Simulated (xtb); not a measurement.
# C3H9Si (SMILES [CH2][SiH](C)C) at GFN2-xTB

What is the vertical ionisation energy of C3H9Si at GFN2-xTB? 

The results are computed with xtb 6.7.1.

12 further runs of the same task are left out: 12 set aside as unsound or not needed.

## (1) The system as given

The species is C3H9Si (13 atoms), meant as a doublet with charge 0. As SMILES, `[CH2][SiH](C)C`. The shape is that of a PBE0-D4/def2-TZVP optimisation. This is one conformer, not always the lowest.

Bond lengths: C1–Si2 1.847 Å, Si2–C3 1.875 Å, Si2–C4 1.876 Å, C1–H5 1.085 Å, C1–H6 1.087 Å, Si2–H7 1.492 Å, C3–H8 1.092 Å, C3–H9 1.093 Å, C3–H10 1.093 Å, C4–H11 1.093 Å, C4–H12 1.092 Å, C4–H13 1.093 Å. Some angles: C1–Si2–C3 110.6°, C1–Si2–C4 110.6°, C3–Si2–C4 109.4°, C1–Si2–H7 108.0°, C3–Si2–H7 109.2°, C4–Si2–H7 109.1°, Si2–C1–H5 123.4°, Si2–C1–H6 122.4°, Si2–C3–H8 111.3°, Si2–C3–H9 110.7°.

## (2) Energy and forces at GFN2-xTB

start.xyz

```xyz
13
start
C     -1.595500     0.674400    -0.782100
Si     0.150400     0.172000    -0.448600
C      0.814200     1.061300     1.063300
C      0.264600    -1.681200    -0.181700
H     -1.920800     1.124100    -1.714900
H     -2.390300     0.537500    -0.053000
H      0.973000     0.544600    -1.636400
H      0.795300     2.144500     0.926000
H      0.215500     0.822600     1.946600
H      1.846200     0.761600     1.264900
H      1.297600    -1.978600     0.017900
H     -0.084000    -2.230100    -1.059200
H     -0.345800    -1.987400     0.672200
```

Run with:

```
$ xtb start.xyz -u 1 --grad --parallel 1 | tee start.out
```

The program printed:

```text
* xtb version 6.7.1
[...]
          :  # basis functions                  31          :
[...]
          :  # electrons                        25          :
[...]
          :  Hamiltonian                  GFN2-xTB          :
[...]
          :  net charge                          0          :
          :  unpaired electrons                  1          :
[...]
   *** convergence criteria satisfied after 13 iterations ***
[...]
         ::                     SUMMARY                     ::
         :::::::::::::::::::::::::::::::::::::::::::::::::::::
         :: total energy             -12.633357113668 Eh    ::
         :: gradient norm              0.035968747040 Eh/a0 ::
         :: HOMO-LUMO gap              5.329450933125 eV    ::
         ::.................................................::
         :: SCC energy               -12.820064667019 Eh    ::
         :: -> isotropic ES            0.016965971687 Eh    ::
         :: -> anisotropic ES          0.005219427354 Eh    ::
         :: -> anisotropic XC          0.009670982284 Eh    ::
         :: -> dispersion             -0.006753254512 Eh    ::
         :: repulsion energy           0.186707553351 Eh    ::
         :: add. restraining           0.000000000000 Eh    ::
         :: total charge               0.000000000000 e     ::
         :::::::::::::::::::::::::::::::::::::::::::::::::::::
[...]
        13        1.0000           -0.3307764              -9.0009 (HOMO)
        14                         -0.1349227              -3.6714 (LUMO)
[...]
     #   Z          covCN         q      C6AA      α(0)
     1   6 C        2.731    -0.187    32.889     9.389
     2  14 Si       3.546     0.447   100.469    19.312
     3   6 C        3.650    -0.193    24.663     7.133
     4   6 C        3.650    -0.193    24.657     7.132
     5   1 H        0.925     0.042     2.420     2.433
     6   1 H        0.925     0.044     2.394     2.420
     7   1 H        0.909    -0.101     5.602     3.702
     8   1 H        0.924     0.020     2.732     2.585
     9   1 H        0.924     0.026     2.648     2.545
    10   1 H        0.924     0.024     2.673     2.557
    11   1 H        0.924     0.025     2.665     2.553
    12   1 H        0.924     0.020     2.729     2.583
    13   1 H        0.924     0.026     2.643     2.542
[...]
     #   Z sym  total        # sym  WBO       # sym  WBO       # sym  WBO
 ---------------------------------------------------------------------------
     1   6 C    3.244 --     2 Si   1.096     5 H    0.989     6 H    0.985
     2  14 Si   3.768 --     1 C    1.096     7 H    0.883     3 C    0.874
                             4 C    0.872
     3   6 C    3.979 --     8 H    0.995    10 H    0.990     9 H    0.990
                             2 Si   0.874
     4   6 C    3.979 --    12 H    0.995    11 H    0.990    13 H    0.990
                             2 Si   0.872
     5   1 H    0.998 --     1 C    0.989
     6   1 H    0.998 --     1 C    0.985
     7   1 H    0.990 --     2 Si   0.883
     8   1 H    1.000 --     3 C    0.995
     9   1 H    0.999 --     3 C    0.990
    10   1 H    0.999 --     3 C    0.990
[...]
molecular dipole:
                 x           y           z       tot (Debye)
 q only:       -0.075       0.043      -0.072
   full:       -0.066      -0.101       0.239       0.680
molecular quadrupole (traceless):
[...]
          | TOTAL ENERGY              -12.633357113668 Eh   |
          | GRADIENT NORM               0.035968747040 Eh/α |
          | HOMO-LUMO GAP               5.329450933125 eV   |
           -------------------------------------------------
[...]
```

Standard error:

```text
normal termination of xtb
```

Run time: 0.038 s. Hardware: 1 thread of Intel Xeon Platinum 8488C (Sapphire Rapids), shared host.

## (3) The singlet cation, same level

coord

```
$coord
     -3.015058031840      1.274431298448     -1.477954802070  c
      0.284214809144      0.325032893436     -0.847731139507  si
      1.538615010670      2.005566336065      2.009345788315  c
      0.500021532576     -3.177007560721     -0.343363236845  c
     -3.629785940181      2.124241136692     -3.240691331121  h
     -4.517012355693      1.015727791986     -0.100155484605  h
      1.838703519261      1.029144847471     -3.092347830338  h
      1.502899186915      4.052517674260      1.749886391403  h
      0.407235979857      1.554488710117      3.678540874197  h
      3.488812371284      1.439215416515      2.390314575039  h
      2.452108619314     -3.739012110185      0.033826097631  h
     -0.158736994469     -4.214278230528     -2.001597911204  h
     -0.653467293896     -3.755641700081      1.270273900973  h
$end
```

Run with:

```
$ xtb coord -c 1 --grad > coord.out
```

The program printed (excerpt; [...] marks lines left out):

```text
* xtb version 6.7.1
[...]
          :  # basis functions                  31          :
[...]
          :  # electrons                        24          :
[...]
          :  Hamiltonian                  GFN2-xTB          :
[...]
          :  net charge                          1          :
          :  unpaired electrons                  0          :
[...]
   *** convergence criteria satisfied after 16 iterations ***
[...]
         ::                     SUMMARY                     ::
         :::::::::::::::::::::::::::::::::::::::::::::::::::::
         :: total energy             -12.173949443471 Eh    ::
         :: gradient norm              0.059369527078 Eh/a0 ::
         :: HOMO-LUMO gap              0.574028355754 eV    ::
         ::.................................................::
         :: SCC energy               -12.360656996817 Eh    ::
         :: -> isotropic ES            0.103193872920 Eh    ::
         :: -> anisotropic ES         -0.012846677056 Eh    ::
         :: -> anisotropic XC          0.014667740529 Eh    ::
         :: -> dispersion             -0.005439378901 Eh    ::
         :: repulsion energy           0.186707553346 Eh    ::
         :: add. restraining           0.000000000000 Eh    ::
         :: total charge               1.000000000036 e     ::
         :::::::::::::::::::::::::::::::::::::::::::::::::::::
[...]
        12        2.0000           -0.6004919             -16.3402 (HOMO)
        13        0.0000           -0.5793968             -15.7662 (LUMO)
[...]
molecular dipole:
                 x           y           z       tot (Debye)
 q only:       -0.462       0.219      -0.331
   full:       -0.671       0.173      -0.140       1.797
molecular quadrupole (traceless):
[...]
          | TOTAL ENERGY              -12.173949443471 Eh   |
          | GRADIENT NORM               0.059369527078 Eh/α |
          | HOMO-LUMO GAP               0.574028355754 eV   |
           -------------------------------------------------
[...]
```

Standard error:

```text
normal termination of xtb
```

It took 0.051 s on 1 thread of Intel Xeon Platinum 8488C (Sapphire Rapids), shared host.

## (4) Outcome

Level: GFN2-xTB.

| quantity | value |
| --- | --- |
| doublet C3H9Si: total energy | -12.63336 Eh |
| doublet C3H9Si: dipole moment | 0.68 D |
| doublet C3H9Si: HOMO energy (partly filled) | -9.00 eV |
| doublet C3H9Si: LUMO energy | -3.67 eV |
| doublet C3H9Si: dispersion energy | -17.73 kJ/mol |
| doublet C3H9Si: largest force on an atom | 1.211 eV/Å |
| doublet C3H9Si: mean polarisability (D4 model) | 66.9 bohr³ |
| singlet cation: total energy | -12.17395 Eh |
| singlet cation: HOMO energy | -16.34 eV |
| singlet cation: LUMO energy | -15.77 eV |
| singlet cation: HOMO–LUMO gap | 0.57 eV |
| singlet cation: dispersion energy | -14.28 kJ/mol |
| singlet cation: largest force on an atom | 2.142 eV/Å |
| singlet cation: mean polarisability (D4 model) | 61.2 bohr³ |
| vertical ionisation energy (to the singlet cation) | 12.501 eV |

What this shows: Removing an electron at fixed nuclei costs 12.50 eV (1206 kJ/mol). The largest force (doublet C3H9Si) is 1.21 eV/Å: the shape isn't a stationary point for this species at this level. Only the singlet of the ionised species was computed; a triplet could lie lower. No empirical shift is applied, and without it xTB methods put this difference several eV too high.
